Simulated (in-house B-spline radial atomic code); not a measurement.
**C⁺: density, ELF and screening along the radius**

How do the shells of C⁺ show in real space, and how much do the settings move them?

Program: in-house B-spline radial atomic code version 1. Level of theory: several methods, spin-polarised, as named in each step; spherical all-electron atom at the radial basis limit. These are calculated values, not measurements, unless marked.

## (1) What is computed

```
element       : carbon (Z = 6)
charge        : +1
electrons     : 5
configuration : [He] 2s2 2p1
nucleus       : point (non-relativistic runs) or finite (X2C runs)
```

The outer shells:

[He] 2s2 2p1
```
[He] core
2s [↑↓]
2p [↑ ][  ][  ]
```

Where spins are not typed, each open shell is filled with up spins first.

## (2) PBE, X2C, [He] 2s2 2p1

Input settings:

```ini
Z = 6
electrons = 5.0
configuration = [He] 2s2 2p1
hamiltonian = x2c
method = pbe,pbe
spin_polarised = True
nucleus = fermi
rms_radius = 2.4702
mass_number = 12
atomic_mass = 12.0
speed_of_light = 137.035999084
```

Command:

```bash
$ python run_scf.py task.json out
```

The settings of every run stand in task.json; they run in order.

## (3) Hartree-Fock, X2C, [He] 2s2 2p1

The settings differ from step 2 so:

```diff
@@ -4,3 +4,3 @@
 hamiltonian = x2c
-method = pbe,pbe
+method = hf
 spin_polarised = True
```

## (4) RPBE, X2C, [He] 2s2 2p1

The settings differ from step 3 so:

```diff
@@ -4,3 +4,3 @@
 hamiltonian = x2c
-method = hf
+method = rpbe,pbe
 spin_polarised = True
```

## (5) BP86, X2C, [He] 2s2 2p1

The settings differ from step 4 so:

```diff
@@ -4,3 +4,3 @@
 hamiltonian = x2c
-method = rpbe,pbe
+method = b88,p86
 spin_polarised = True
```

## (6) r2SCAN, X2C, [He] 2s1 2p1 3s1

Input settings:

```ini
Z = 6
electrons = 5.0
configuration = [He] 2s1 2p1 3s1
hamiltonian = x2c
method = r2scan
spin_polarised = True
nucleus = fermi
rms_radius = 2.4702
mass_number = 12
atomic_mass = 12.0
speed_of_light = 137.035999084
```

Before running: How large is the system in each run, where do the shell borders lie, and what is the highest level?

As calculated:

| run | total energy (hartree) | highest level (eV) | radius holding 50 / 90 / 99 % (bohr) | radius at n = 0.001 (bohr) | ELF minima on the full grid (bohr) |
| --- | --- | --- | --- | --- | --- |
| PBE, X2C, [He] 2s2 2p1 | -37.3803 | -17.726 | 0.873 / 2.08 / 3.29 | 3.17 | 0.58 |
| Hartree-Fock, X2C, [He] 2s2 2p1 | -37.3078 | -24.654 | 0.875 / 2.08 / 3.25 | 3.16 | 0.58 |
| RPBE, X2C, [He] 2s2 2p1 | -37.4453 | -17.677 | 0.875 / 2.07 / 3.30 | 3.17 | 0.58 |
| BP86, X2C, [He] 2s2 2p1 | -37.4282 | -17.782 | 0.873 / 2.07 / 3.27 | 3.16 | 0.58 |
| r2SCAN, X2C, [He] 2s1 2p1 3s1 | -36.6651 | -8.192 | 0.912 / 4.02 / 6.62 | 4.56 | 0.58, 2.4 |

**Reading.** In the first run ELF has 1 minimum on the grid, which marks the borders between shells. On the record's full grid the screened charge (r times the electrostatic potential) falls from 6.0 near the nucleus to 1.00 at 5.2 bohr; far out it tends to the net charge, 1. The radius that holds 99 % of the electrons runs from 3.25 bohr (Hartree-Fock, X2C, [He] 2s2 2p1) to 6.62 bohr (r2SCAN, X2C, [He] 2s1 2p1 3s1). The grid is coarse (about 18 % a step), so the places of minima are rough. For X2C runs ELF uses the non-relativistic kinetic energy density, and the fields carry no picture-change correction.

Timing: 5 timed runs behind this took 0.17 to 0.3 s of wall time each (median 0.25 s), on one thread (processor not recorded).
